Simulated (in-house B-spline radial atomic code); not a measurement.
# Mc³⁺: numerical settings, good and bad

Which of these inputs for Mc³⁺ still give the converged answer?

Method: non-relativistic CAM-B3LYP, spherical fractional occupations, point nucleus, basis-set limit. Code: in-house B-spline radial atomic code version 1.

## Step 1: Starting point

* element: moscovium (Z = 115)
* charge: +3
* electrons: 112
* configuration: [Rn] 5f14 6d10 7s2
* Hamiltonian: non-relativistic
* nucleus: point

Outer shells as boxes (Hund's rule):

[Rn] 5f14 6d10 7s2
```
[Rn] core
5f [↑↓][↑↓][↑↓][↑↓][↑↓][↑↓][↑↓]
6d [↑↓][↑↓][↑↓][↑↓][↑↓]
7s [↑↓]
```

A run counts as converged when the orbital gradient is under the tolerance times 115 hartree (or under the basis's noise floor) and the energy moved by less than 1e-8 hartree times the root of its size. Energy differences under 1e-04 hartree are noise.

Settings, as recorded:

```ini
Z = 115
electrons = 112.0
configuration = [Rn] 5f14 6d10 7s2
hamiltonian = nr
method = camb3lyp
spin_polarised = False
knot_spacing = 0.22
spline_order = 8
gauss_points = 12
box_radius = 16.22
max_iterations = 70
damping = 0.5
damped_steps = 3
diis_vectors = 10
tolerance = 1e-08
start = Thomas-Fermi
```

From the earlier run of the reference: total energy -43589.799854 hartree. Levels, eight at most:

| orbital | occupation | energy (eV) | <r> (bohr) |
| --- | --- | --- | --- |
| 5s | 2 | -616.87 | 0.5314 |
| 5p | 6 | -531.61 | 0.5425 |
| 5d | 10 | -375.84 | 0.5680 |
| 5f | 14 | -173.03 | 0.6306 |
| 6s | 2 | -136.40 | 1.087 |
| 6p | 6 | -106.19 | 1.165 |
| 6d | 10 | -56.593 | 1.404 |
| 7s | 2 | -34.371 | 2.493 |

## Step 2: Starting potential bare nucleus

Settings: those of step 1 with these lines changed.

```diff
@@ -15,2 +15,2 @@
 tolerance = 1e-08
-start = Thomas-Fermi
+start = bare nucleus
```

Launch:

```console
> python run_scf.py task.json out
```

One command runs all members of the session, one after another, from task.json.

Results of the run (chosen fields of its result record, rounded):

```text
status: converged
scf [iteration, energy, orbital gradient]:
  - [1, -38665.6069751, 31.5]
  - [2, -38179.3022894, 14.9]
  - [3, -43492.6175987, 2.95]
  - [4, -43571.2925619, 1.02]
  - [5, -43577.0102551, 0.558]
  - [6, -43587.0556808, 0.29]
  - [7, -43589.7681857, 0.0339]
  - [8, -43589.7990484, 0.00604]
  - [9, -43589.7998471, 0.000581]
  - [10, -43589.7998541, 7.12e-05]
  - [11, -43589.7998542, 2.39e-06]
  - [12, -43589.7998542, 2.44e-07]
energy [hartree]: {"total": -43589.7998542, "kinetic": 43583.637652, "nuclear": -103118.866434, "coulomb": 16572.4120478, "exact_exchange": -127.186278756, "xc": -499.796840792}
orbitals [hartree, bohr; first row names the columns]:
  - ["name", "occ", "eps", "<r>"]
  - ["1s", 2.0, -5875.0676, 0.013129]
  - ["2s", 2.0, -1069.2043, 0.05451]
  - ["2p", 6.0, -1041.8054, 0.045856]
  - ["3s", 2.0, -292.48308, 0.13346]
  - ["3p", 6.0, -278.41304, 0.12592]
  - ["3d", 10.0, -252.15121, 0.1082]
  - ["4s", 2.0, -85.205762, 0.27414]
  - ["4p", 6.0, -78.198821, 0.27083]
  - ["4d", 10.0, -65.028563, 0.26154]
  - ["5s", 2.0, -22.669374, 0.53142]
  - ["5p", 6.0, -19.536329, 0.54246]
  - ["4f", 14.0, -46.442659, 0.23972]
  - ["5d", 10.0, -13.812002, 0.56797]
  - ["6s", 2.0, -5.0127185, 1.087]
  - ["6p", 6.0, -3.9023366, 1.1654]
  - ["5f", 14.0, -6.3587717, 0.63063]
  - ["6d", 10.0, -2.0797358, 1.4044]
  - ["7s", 2.0, -1.2631008, 2.4933]
sum_r [bohr^k]: {"-1": 896.6858, "1": 57.68222, "2": 63.12194}
energy_minus_base [hartree]: 2.18278728e-10
```

Wall time 0.46 s (1 thread, shared host).

energy_minus_base is the energy less that of the reference run.

## Step 3: Knot spacing (logarithmic) 1; box radius 64.88; cap on iterations 50; starting potential bare nucleus

Settings: those of step 2 with these lines changed.

```diff
@@ -6,7 +6,7 @@
 spin_polarised = False
-knot_spacing = 0.22
+knot_spacing = 1.0
 spline_order = 8
 gauss_points = 12
-box_radius = 16.22
-max_iterations = 70
+box_radius = 64.88
+max_iterations = 50
 damping = 0.5
```

Result record:

```text
status: converged
scf [iteration, energy, orbital gradient]:
  - [1, -41339.9627511, 54.4]
  - [2, -42518.9060427, 10.9]
  - [3, -42575.742181, 4.53]
  - [4, -42587.5191616, 1.71]
  - [5, -42589.5250699, 0.501]
  - [6, -42589.7059732, 0.0127]
  - [7, -42589.7060824, 3.05e-05]
  - [8, -42589.7060824, 2.09e-06]
  - [9, -42589.7060824, 1.22e-07]
energy [hartree]: {"total": -42589.7060824, "kinetic": 38018.4659417, "nuclear": -93421.1765109, "coulomb": 13350.154343, "exact_exchange": -108.858685604, "xc": -428.291170545}
orbitals [hartree, bohr; first row names the columns]:
  - ["name", "occ", "eps", "<r>"]
  - ["1s", 2.0, -5919.4663, 0.013937]
  - ["2s", 2.0, -1133.9278, 0.055555]
  - ["2p", 6.0, -1106.891, 0.048137]
  - ["3s", 2.0, -329.38011, 0.15748]
  - ["3p", 6.0, -317.33668, 0.15414]
  - ["3d", 10.0, -295.94167, 0.1314]
  - ["4s", 2.0, -93.309853, 0.43714]
  - ["4p", 6.0, -88.570005, 0.43427]
  - ["4d", 10.0, -80.070348, 0.41221]
  - ["5s", 2.0, -21.408848, 0.98321]
  - ["5p", 6.0, -19.979521, 0.97937]
  - ["4f", 14.0, -76.525084, 0.2864]
  - ["5d", 10.0, -17.294476, 0.96214]
  - ["6s", 2.0, -4.4783357, 1.7832]
  - ["6p", 6.0, -4.0417072, 1.7786]
  - ["5f", 14.0, -15.726645, 0.81515]
  - ["6d", 10.0, -3.173734, 1.7671]
  - ["7s", 2.0, -1.2370389, 3.0996]
sum_r [bohr^k]: {"-1": 812.3581, "1": 81.57734, "2": 174.3921}
energy_minus_base [hartree]: 1000.09377
```

Wall time 0.27 s (1 thread, shared host).

## Step 4: First knot 0.00087; cap on iterations 50; damping (share of the old matrix) 0; number of DIIS vectors 2

Settings, as recorded:

```ini
Z = 115
electrons = 112.0
configuration = [Rn] 5f14 6d10 7s2
hamiltonian = nr
method = camb3lyp
spin_polarised = False
knot_spacing = 0.22
spline_order = 8
gauss_points = 12
box_radius = 16.22
first_knot = 0.00087
max_iterations = 50
damping = 0
damped_steps = 3
diis_vectors = 2
tolerance = 1e-08
start = Thomas-Fermi
```

Result record:

```text
status: converged
scf [iteration, energy, orbital gradient]:
  - [1, -43568.8717279, 1.62]
  - [2, -43575.412191, 0.689]
  - [3, -43573.9438803, 0.696]
  - [4, -43577.3784017, 0.678]
  - [5, -43576.5449049, 0.659]
  - [6, -43589.7603904, 0.0346]
  - [7, -43589.796407, 0.0105]
  - [8, -43589.7998467, 0.000839]
  - [9, -43589.7998644, 8.75e-05]
  - [10, -43589.7998646, 1.43e-05]
  - [11, -43589.7998646, 1.47e-06]
  - [12, -43589.7998646, 8.03e-07]
energy [hartree]: {"total": -43589.7998646, "kinetic": 43583.6377328, "nuclear": -103118.866776, "coulomb": 16572.4123236, "exact_exchange": -127.186280142, "xc": -499.796865048}
orbitals [hartree, bohr; first row names the columns]:
  - ["name", "occ", "eps", "<r>"]
  - ["1s", 2.0, -5875.0676, 0.013129]
  - ["2s", 2.0, -1069.2043, 0.05451]
  - ["2p", 6.0, -1041.8054, 0.045856]
  - ["3s", 2.0, -292.48308, 0.13346]
  - ["3p", 6.0, -278.41304, 0.12592]
  - ["3d", 10.0, -252.1512, 0.1082]
  - ["4s", 2.0, -85.205759, 0.27414]
  - ["4p", 6.0, -78.198818, 0.27083]
  - ["4d", 10.0, -65.028561, 0.26154]
  - ["5s", 2.0, -22.669373, 0.53142]
  - ["5p", 6.0, -19.536327, 0.54246]
  - ["4f", 14.0, -46.442656, 0.23972]
  - ["5d", 10.0, -13.812001, 0.56797]
  - ["6s", 2.0, -5.0127166, 1.087]
  - ["6p", 6.0, -3.9023349, 1.1654]
  - ["5f", 14.0, -6.3587697, 0.63063]
  - ["6d", 10.0, -2.0797347, 1.4044]
  - ["7s", 2.0, -1.2631005, 2.4933]
sum_r [bohr^k]: {"-1": 896.6858, "1": 57.68221, "2": 63.12193}
energy_minus_base [hartree]: -1.03866332e-05
```

Run time: 0.37 s. Hardware: 1 thread, shared host.

## Step 5: First knot 0.00261; cap on iterations 75; number of damped steps 1

Settings: those of step 4 with these lines changed.

```diff
@@ -10,7 +10,7 @@
 box_radius = 16.22
-first_knot = 0.00087
-max_iterations = 50
-damping = 0
-damped_steps = 3
-diis_vectors = 2
+first_knot = 0.00261
+max_iterations = 75
+damping = 0.5
+damped_steps = 1
+diis_vectors = 10
 tolerance = 1e-08
```

Result record:

```text
status: converged
scf [iteration, energy, orbital gradient]:
  - [1, -43568.8710205, 1.65]
  - [2, -43575.4119629, 0.689]
  - [3, -43573.9435711, 0.695]
  - [4, -43589.7350263, 0.0418]
  - [5, -43589.795303, 0.0119]
  - [6, -43589.7998473, 0.000778]
  - [7, -43589.7998641, 0.000109]
  - [8, -43589.7998644, 6.14e-06]
  - [9, -43589.7998644, 4.8e-07]
energy [hartree]: {"total": -43589.7998644, "kinetic": 43583.6374893, "nuclear": -103118.866175, "coulomb": 16572.4119585, "exact_exchange": -127.186278671, "xc": -499.796858382}
orbitals [hartree, bohr; first row names the columns]:
  - ["name", "occ", "eps", "<r>"]
  - ["1s", 2.0, -5875.0676, 0.013129]
  - ["2s", 2.0, -1069.2043, 0.05451]
  - ["2p", 6.0, -1041.8054, 0.045856]
  - ["3s", 2.0, -292.48308, 0.13346]
  - ["3p", 6.0, -278.41304, 0.12592]
  - ["3d", 10.0, -252.15121, 0.1082]
  - ["4s", 2.0, -85.205763, 0.27414]
  - ["4p", 6.0, -78.198822, 0.27083]
  - ["4d", 10.0, -65.028564, 0.26154]
  - ["5s", 2.0, -22.669375, 0.53142]
  - ["5p", 6.0, -19.53633, 0.54246]
  - ["4f", 14.0, -46.44266, 0.23972]
  - ["5d", 10.0, -13.812003, 0.56797]
  - ["6s", 2.0, -5.012718, 1.087]
  - ["6p", 6.0, -3.9023362, 1.1654]
  - ["5f", 14.0, -6.3587722, 0.63063]
  - ["6d", 10.0, -2.0797356, 1.4044]
  - ["7s", 2.0, -1.2631007, 2.4933]
sum_r [bohr^k]: {"-1": 896.6858, "1": 57.68222, "2": 63.12193}
energy_minus_base [hartree]: -1.01390979e-05
```

Run time: 0.27 s. Hardware: 1 thread, shared host.

## Step 6: Cap on iterations 60; number of DIIS vectors 0; starting potential bare nucleus

Settings, as recorded:

```ini
Z = 115
electrons = 112.0
configuration = [Rn] 5f14 6d10 7s2
hamiltonian = nr
method = camb3lyp
spin_polarised = False
knot_spacing = 0.22
spline_order = 8
gauss_points = 12
box_radius = 16.22
max_iterations = 60
damping = 0.5
damped_steps = 3
diis_vectors = 0
tolerance = 1e-08
start = bare nucleus
```

Result record:

```text
status: converged
scf [iteration, energy, orbital gradient]:
  - [1, -38665.6069751, 31.5]
  - [2, -38179.3022894, 14.9]
  - [3, -43492.6175987, 2.95]
  - [4, -43571.2925619, 1.02]
  - [5, -43586.7666189, 0.432]
  - [6, -43589.3463863, 0.177]
  - [7, -43589.7320125, 0.0699]
  - [8, -43589.7879571, 0.0279]
  - [9, -43589.7972674, 0.0138]
  - [10, -43589.7991969, 0.00702]
  - [11, -43589.7996724, 0.00365]
  - [12, -43589.7998016, 0.00192]
  - [13, -43589.7998386, 0.00102]
  - [14, -43589.7998495, 0.000544]
  - [15, -43589.7998528, 0.000293]
  - [16, -43589.7998538, 0.000158]
  - [17, -43589.7998541, 8.61e-05]
  - [18, -43589.7998542, 4.77e-05]
  - [19, -43589.7998542, 2.65e-05]
  - [20, -43589.7998542, 1.47e-05]
  - [21, -43589.7998542, 8.23e-06]
  - [22, -43589.7998542, 4.6e-06]
  - [23, -43589.7998542, 2.58e-06]
  - [24, -43589.7998542, 1.45e-06]
  - [25, -43589.7998542, 8.13e-07]
energy [hartree]: {"total": -43589.7998542, "kinetic": 43583.6375698, "nuclear": -103118.866263, "coulomb": 16572.4119559, "exact_exchange": -127.186278303, "xc": -499.796838893}
orbitals [hartree, bohr; first row names the columns]:
  - ["name", "occ", "eps", "<r>"]
  - ["1s", 2.0, -5875.0676, 0.013129]
  - ["2s", 2.0, -1069.2043, 0.05451]
  - ["2p", 6.0, -1041.8054, 0.045856]
  - ["3s", 2.0, -292.48308, 0.13346]
  - ["3p", 6.0, -278.41304, 0.12592]
  - ["3d", 10.0, -252.15121, 0.1082]
  - ["4s", 2.0, -85.205763, 0.27414]
  - ["4p", 6.0, -78.198822, 0.27083]
  - ["4d", 10.0, -65.028564, 0.26154]
  - ["5s", 2.0, -22.669375, 0.53142]
  - ["5p", 6.0, -19.536329, 0.54246]
  - ["4f", 14.0, -46.44266, 0.23972]
  - ["5d", 10.0, -13.812003, 0.56797]
  - ["6s", 2.0, -5.0127187, 1.087]
  - ["6p", 6.0, -3.9023367, 1.1654]
  - ["5f", 14.0, -6.3587723, 0.63063]
  - ["6d", 10.0, -2.0797358, 1.4044]
  - ["7s", 2.0, -1.2631007, 2.4933]
sum_r [bohr^k]: {"-1": 896.6858, "1": 57.68222, "2": 63.12192}
energy_minus_base [hartree]: 2.11002771e-10
```

Wall time 0.84 s (1 thread, shared host).

## Step 7: Configuration [Rn] 5f14 6d10 7s2 2f1

Settings, as recorded:

```ini
Z = 115
electrons = 113.0
configuration = [Rn] 5f14 6d10 7s2 2f1
hamiltonian = nr
method = camb3lyp
spin_polarised = False
knot_spacing = 0.22
spline_order = 8
gauss_points = 12
box_radius = 16.22
max_iterations = 75
damping = 0.5
damped_steps = 3
diis_vectors = 10
tolerance = 1e-08
start = Thomas-Fermi
```

Result record:

```text
status: refused
warnings: ["error: there is no 2f shell"]
```

The program refused this input: the shell does not exist, since n must exceed l. To mend it, name a shell with l below n.

## Step 8: Results

| run | outcome | iterations | energy less the reference (hartree) |
| --- | --- | --- | --- |
| reference | converged | 10 | 0 |
| starting potential bare nucleus | converged | 12 | below noise |
| knot spacing (logarithmic) 1; box radius 64.88; cap on iterations 50; starting potential bare nucleus | converged | 9 | +1e+03 |
| first knot 0.00087; cap on iterations 50; damping (share of the old matrix) 0; number of DIIS vectors 2 | converged | 12 | below noise |
| first knot 0.00261; cap on iterations 75; number of damped steps 1 | converged | 9 | below noise |
| cap on iterations 60; number of DIIS vectors 0; starting potential bare nucleus | converged | 25 | below noise |
| Configuration [Rn] 5f14 6d10 7s2 2f1 | refused | - | - |

Of 6 changed inputs, 4 gave the reference energy within 1e-04 hartree, 1 converged to another value and 1 met a refusal. The worst converged miss is +1e+03 hartree (knot spacing (logarithmic) 1; box radius 64.88; cap on iterations 50; starting potential bare nucleus): that the iterations converge says nothing of the basis, the quadrature or the box.
